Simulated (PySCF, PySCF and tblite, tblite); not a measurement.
# C5H8Br+: a path driven as rotation about a bond, and NMR exchange, part 2 of 2

PySCF and tblite. Atoms count from 0. The steps go on from the part before.

## (10) Shieldings, start: PBE0/def2-SVP

The job: settings as JSON, then the geometry in Å.

```
{"job": {"kind": "nmr", "xc": "PBE0", "basis": "def2-SVP", "pop": false}, "charge": 1, "multiplicity": 1}
C     -1.320828    -1.476807    -0.204094
C     -0.553297    -0.364882    -0.053010
C     -1.130339     0.956823     0.333849
C      0.835941    -0.486839    -0.308130
C      1.795856     0.619076    -0.301577
Br     2.196757     0.060475     1.563648
H     -0.902155    -2.437162    -0.461038
H     -2.393221    -1.431996    -0.095718
H     -0.646761     1.336148     1.233229
H     -2.193437     0.867276     0.532842
H     -0.996007     1.687638    -0.462187
H      1.218043    -1.463629    -0.587772
H      2.689367     0.502493    -0.909500
H      1.399403     1.630913    -0.302710
```

Output:

```text
coarse grid: 53008 points
cycle   1  E = -2768.1500429887  dE = -2.210e-01  |g| = 3.480e-01  |ddm| = 3.886e+00
cycle   2  E = -2768.0977681454  dE =  5.227e-02  |g| = 5.580e-01  |ddm| = 1.202e+00
cycle   3  E = -2768.1815371223  dE = -8.377e-02  |g| = 1.033e-01  |ddm| = 6.801e-01
cycle   4  E = -2768.1840961939  dE = -2.559e-03  |g| = 3.682e-02  |ddm| = 1.372e-01
cycle   5  E = -2768.1844299534  dE = -3.338e-04  |g| = 1.478e-02  |ddm| = 4.979e-02
cycle   6  E = -2768.1844792977  dE = -4.934e-05  |g| = 2.371e-03  |ddm| = 1.757e-02
cycle   7  E = -2768.1844809371  dE = -1.639e-06  |g| = 8.744e-04  |ddm| = 4.356e-03
final grid: 112096 points
cycle   8  E = -2768.1844618055  dE =  2.547e-07  |g| = 1.337e-03  |ddm| = 3.543e-03
cycle   9  E = -2768.1844609435  dE =  8.620e-07  |g| = 2.160e-03  |ddm| = 4.490e-03
cycle  10  E = -2768.1844623489  dE = -1.405e-06  |g| = 1.490e-04  |ddm| = 2.819e-03
cycle  11  E = -2768.1844623541  dE = -5.187e-09  |g| = 1.568e-05  |ddm| = 1.603e-04
cycle  12  E = -2768.1844623542  dE = -6.230e-11  |g| = 5.586e-06  |ddm| = 2.190e-05
converged SCF energy = -2768.1844623542

GIAO shielding tensors (ppm)
atom      isotropic    diamagn.    paramagn.     s11        s22        s33       span
  0 C        8.082     251.798    -243.716   -103.225    -28.841    156.312    259.536
  1 C       53.004     257.335    -204.330    -35.174     19.499    174.688    209.862
  2 C      181.252     246.215     -64.963    172.707    175.027    196.023     23.316
  3 C       31.222     254.539    -223.317    -59.710     -2.831    156.205    215.915
  4 C      147.939     249.152    -101.213    122.776    131.840    189.201     66.425
  5 Br    2091.018    3121.480   -1030.462   1305.792   2404.320   2562.941   1257.149
  6 H       23.445      30.205      -6.760     17.470     24.135     28.731     11.261
  7 H       23.343      29.303      -5.960     18.207     23.620     28.201      9.994
  8 H       29.741      29.687       0.054     24.205     31.644     33.375      9.170
  9 H       29.292      28.747       0.545     24.677     27.185     36.014     11.338
 10 H       29.606      29.381       0.225     24.793     28.484     35.542     10.749
 11 H       23.871      31.765      -7.895     19.723     23.572     28.317      8.594
 12 H       26.877      26.956      -0.079     21.747     23.502     35.382     13.636
 13 H       26.960      29.797      -2.837     22.506     24.642     33.732     11.226
```

Run time: 11 s. Hardware: 1 thread of Arm Neoverse V2, shared host; peak memory 0.7 GiB.

Key values: HOMO -13.00 eV, LUMO -8.53 eV.

## (11) Single-point energy, saddle of leg 1: PBE0/def2-SVP

The job: settings as JSON, then the geometry in Å.

```
{"job": {"kind": "sp", "xc": "PBE0", "basis": "def2-SVP", "pop": false}, "charge": 1, "multiplicity": 1}
C     -1.148900    -1.442713     0.425717
C     -0.573726    -0.345076    -0.036216
C     -1.257783     0.989866    -0.185047
C      0.815576    -0.257934    -0.516849
C      1.838042     0.567439     0.142231
Br     2.268455    -1.313290     0.528224
H     -0.610869    -2.368851     0.542361
H     -2.181454    -1.444789     0.725427
H     -0.948343     1.674506     0.603175
H     -2.331899     0.845882    -0.115403
H     -1.030075     1.448927    -1.145018
H      0.975680    -0.491856    -1.569774
H      2.616373     1.040040    -0.450436
H      1.568923     1.097851     1.051609
```

Output:

```text
coarse grid: 53008 points
cycle   1  E = -2768.1123198354  dE = -8.944e-02  |g| = 4.265e-01  |ddm| = 3.918e+00
cycle   2  E = -2768.0732642661  dE =  3.906e-02  |g| = 5.808e-01  |ddm| = 1.433e+00
cycle   3  E = -2768.1604576761  dE = -8.719e-02  |g| = 1.043e-01  |ddm| = 8.069e-01
cycle   4  E = -2768.1628412687  dE = -2.384e-03  |g| = 4.347e-02  |ddm| = 1.626e-01
cycle   5  E = -2768.1633203034  dE = -4.790e-04  |g| = 6.180e-03  |ddm| = 5.307e-02
cycle   6  E = -2768.1633291972  dE = -8.894e-06  |g| = 2.019e-03  |ddm| = 8.859e-03
final grid: 112096 points
cycle   7  E = -2768.1633138875  dE =  5.504e-07  |g| = 2.518e-03  |ddm| = 4.728e-03
cycle   8  E = -2768.1633121843  dE =  1.703e-06  |g| = 3.610e-03  |ddm| = 5.802e-03
cycle   9  E = -2768.1633154071  dE = -3.223e-06  |g| = 4.397e-04  |ddm| = 3.502e-03
cycle  10  E = -2768.1633154550  dE = -4.795e-08  |g| = 6.172e-05  |ddm| = 4.901e-04
cycle  11  E = -2768.1633154562  dE = -1.112e-09  |g| = 1.621e-05  |ddm| = 9.233e-05
cycle  12  E = -2768.1633154563  dE = -1.073e-10  |g| = 6.657e-06  |ddm| = 3.324e-05
converged SCF energy = -2768.1633154563
```

Run time: 5.9 s. Hardware: 1 thread of Arm Neoverse V2, shared host; peak memory 0.59 GiB.

This run: HOMO -12.21 eV, LUMO -7.27 eV.

## (12) Shieldings, end: PBE0/def2-SVP

The job: settings as JSON, then the geometry in Å.

```
{"job": {"kind": "nmr", "xc": "PBE0", "basis": "def2-SVP", "pop": false}, "charge": 1, "multiplicity": 1}
C     -0.874516    -0.864193     1.031717
C     -0.551727     0.030202     0.062089
C     -1.599534     0.702557    -0.767468
C      0.795579     0.406682    -0.192486
C      2.016644    -0.163432     0.381007
Br     2.141457    -1.181894    -1.323340
H     -0.146906    -1.374057     1.641051
H     -1.907567    -1.087494     1.245662
H     -1.536903     1.784210    -0.664417
H     -2.594515     0.385761    -0.472766
H     -1.458834     0.461985    -1.820107
H      0.937352     1.257019    -0.854825
H      2.875409     0.498633     0.463528
H      1.927767    -0.852523     1.215475
```

Output:

```text
coarse grid: 53008 points
cycle   1  E = -2768.1413225847  dE = -2.230e-01  |g| = 3.577e-01  |ddm| = 3.875e+00
cycle   2  E = -2768.0845409818  dE =  5.678e-02  |g| = 5.784e-01  |ddm| = 1.214e+00
cycle   3  E = -2768.1746766897  dE = -9.014e-02  |g| = 1.076e-01  |ddm| = 7.000e-01
cycle   4  E = -2768.1774314771  dE = -2.755e-03  |g| = 4.060e-02  |ddm| = 1.483e-01
cycle   5  E = -2768.1778324804  dE = -4.010e-04  |g| = 1.642e-02  |ddm| = 5.385e-02
cycle   6  E = -2768.1778932378  dE = -6.076e-05  |g| = 2.653e-03  |ddm| = 1.918e-02
cycle   7  E = -2768.1778953626  dE = -2.125e-06  |g| = 9.598e-04  |ddm| = 4.932e-03
final grid: 112096 points
cycle   8  E = -2768.1779141672  dE =  3.820e-07  |g| = 1.500e-03  |ddm| = 3.654e-03
cycle   9  E = -2768.1779130428  dE =  1.124e-06  |g| = 2.449e-03  |ddm| = 5.180e-03
cycle  10  E = -2768.1779148469  dE = -1.804e-06  |g| = 1.804e-04  |ddm| = 3.266e-03
cycle  11  E = -2768.1779148546  dE = -7.713e-09  |g| = 1.568e-05  |ddm| = 1.789e-04
cycle  12  E = -2768.1779148546  dE = -7.321e-11  |g| = 3.829e-06  |ddm| = 1.919e-05
converged SCF energy = -2768.1779148546

GIAO shielding tensors (ppm)
atom      isotropic    diamagn.    paramagn.     s11        s22        s33       span
  0 C       24.370     253.974    -229.604    -87.171    -12.528    172.810    259.982
  1 C       55.195     257.217    -202.022    -44.865     35.816    174.632    219.497
  2 C      173.075     244.111     -71.036    156.377    165.552    197.297     40.919
  3 C       38.972     254.307    -215.335    -54.471     12.897    158.491    212.962
  4 C      148.056     249.353    -101.297    119.575    132.964    191.628     72.053
  5 Br    1890.965    3121.808   -1230.842    718.123   2352.528   2602.244   1884.121
  6 H       23.674      32.106      -8.432     18.035     23.217     29.771     11.736
  7 H       23.769      29.915      -6.146     19.785     23.507     28.013      8.228
  8 H       29.196      28.111       1.085     25.330     27.551     34.707      9.377
  9 H       29.268      28.275       0.992     25.035     27.448     35.320     10.285
 10 H       29.157      28.246       0.911     24.969     28.607     33.895      8.925
 11 H       24.044      31.444      -7.400     18.898     24.323     28.911     10.013
 12 H       26.786      26.899      -0.112     22.045     23.432     34.882     12.837
 13 H       26.559      30.091      -3.533     22.704     23.119     33.854     11.150
```

Wall time 11 s (1 thread of Arm Neoverse V2, shared host); peak memory 0.7 GiB.

In short: HOMO -12.94 eV, LUMO -8.66 eV.

## (13) Second level: PBE0/def2-SVP + D3(BJ)

The job: settings as JSON, then the geometry in Å.

```
{"job": {"smiles": "C=C(C)[CH+]CBr", "charge": 1, "mult": 1, "motion": "rotation", "what": "allyl or dienyl ion", "atoms": [1, 3], "drives": [{"terms": [["t", [0, 1, 3, 4], 0.25], ["t", [0, 1, 3, 11], 0.25], ["t", [2, 1, 3, 4], 0.25], ["t", [2, 1, 3, 11], 0.25]], "by": 180, "n": 12}], "study": "path", "level": {"kind": "nmr", "xc": "PBE0", "basis": "def2-SVP", "wide": true}, "fields": [60, 100, 800], "first": 3, "seed": 289, "kind": "pathvar"}, "charge": 1, "multiplicity": 1}
C     -1.320828    -1.476807    -0.204094
C     -0.553297    -0.364882    -0.053010
C     -1.130339     0.956823     0.333849
C      0.835941    -0.486839    -0.308130
C      1.795856     0.619076    -0.301577
Br     2.196757     0.060475     1.563648
H     -0.902155    -2.437162    -0.461038
H     -2.393221    -1.431996    -0.095718
H     -0.646761     1.336148     1.233229
H     -2.193437     0.867276     0.532842
H     -0.996007     1.687638    -0.462187
H      1.218043    -1.463629    -0.587772
H      2.689367     0.502493    -0.909500
H      1.399403     1.630913    -0.302710
```

Output:

```text
stationary points (kcal/mol above the start)
  n  kind          group   xTB      DFT    lowest mode
  0  minimum      C1       0.00     0.00      80.0
  1  saddle       C1       8.27    13.22     -68.3
  2  minimum      C1       2.46     4.25      35.4

GFN2-xTB energies: T/K, barrier G, reaction G (kcal/mol), k forward, k back (1/s)
 150.00     8.21     2.09       3.37   3.77e+03
 200.00     8.32     2.05   3.38e+03   5.82e+05
 250.00     8.44     2.01   2.17e+05   1.23e+07
 298.15     8.57     1.97   3.22e+06      9e+07
 350.00     8.73     1.94   2.59e+07   4.22e+08
 400.00     8.89     1.92   1.16e+08    1.3e+09
 500.00     9.22     1.88   9.69e+08   6.41e+09

PBE0/pcSseg-1 + D3(BJ), IEF-PCM water energies: T/K, barrier G, reaction G (kcal/mol), k forward, k back (1/s)
 150.00    11.68     3.37   3.02e-05       2.45
 200.00    11.78     3.32      0.554   2.37e+03
 250.00    11.91     3.28        203   1.51e+05
 298.15    12.04     3.25   9.31e+03   2.24e+06
 350.00    12.19     3.22   1.78e+05   1.82e+07
 400.00    12.35     3.19   1.49e+06   8.28e+07
 500.00    12.69     3.15   2.97e+07   7.09e+08

PBE0/def2-SVP + D3(BJ) energies: T/K, barrier G, reaction G (kcal/mol), k forward, k back (1/s)
 150.00    13.16     3.88   2.07e-07     0.0932
 200.00    13.27     3.83     0.0132        204
 250.00    13.39     3.79       10.2   2.12e+04
 298.15    13.52     3.76        759   4.33e+05
 350.00    13.68     3.73    2.1e+04   4.48e+06
 400.00    13.84     3.70    2.3e+05   2.43e+07
 500.00    14.17     3.66   6.65e+06   2.66e+08
```

It took 84 s on 1 thread of Arm Neoverse V2, shared host; peak memory 0.9 GiB. This counts the runs that the step sums up.

Barriers by level (kcal/mol; entropies in cal/(mol K)). Zero-point and thermal terms come from xTB in every row. ΔG‡ leaves symmetry out; the rate counts one path; effective ΔG‡, where given, is the barrier that would give that rate by Eyring's equation alone:

```tsv
level	ΔE‡	with zero-point	ΔH‡	ΔS‡	ΔG‡ (298 K)	ΔE of reaction	k at 298 K (1/s)	effective ΔG‡
GFN2-xTB	8.27	8.03	7.53	-3.5	8.57	2.46	3.2e+06	8.57
PBE0/pcSseg-1 + D3(BJ), IEF-PCM water	11.74	11.50	10.99	-3.5	12.04	3.74	9.3e+03	12.04
PBE0/def2-SVP + D3(BJ)	13.22	12.98	12.48	-3.5	13.52	4.25	7.6e+02	13.52
```

## (14) Outcome

The summary covers parts 1 to 2.

```
                                       quantity                               value
barrier (PBE0/pcSseg-1 + D3(BJ), IEF-PCM water)  ΔE‡ 11.7, ΔG‡(298 K) 12.0 kcal/mol
                             barrier (GFN2-xTB)                    ΔE‡ 8.3 kcal/mol
                                  rate at 298 K                         9.3e+03 s⁻¹
                                end of the path         3.7 kcal/mol from the start
```

DFT puts the top 11.7 kcal/mol above the start (xTB: 8.3); the rate from the DFT barrier is 9.3e+03 s⁻¹ at 298 K. An error of 1.4 kcal/mol changes that rate tenfold. PBE0/def2-SVP + D3(BJ) moves the barrier from 11.7 to 13.2 kcal/mol.
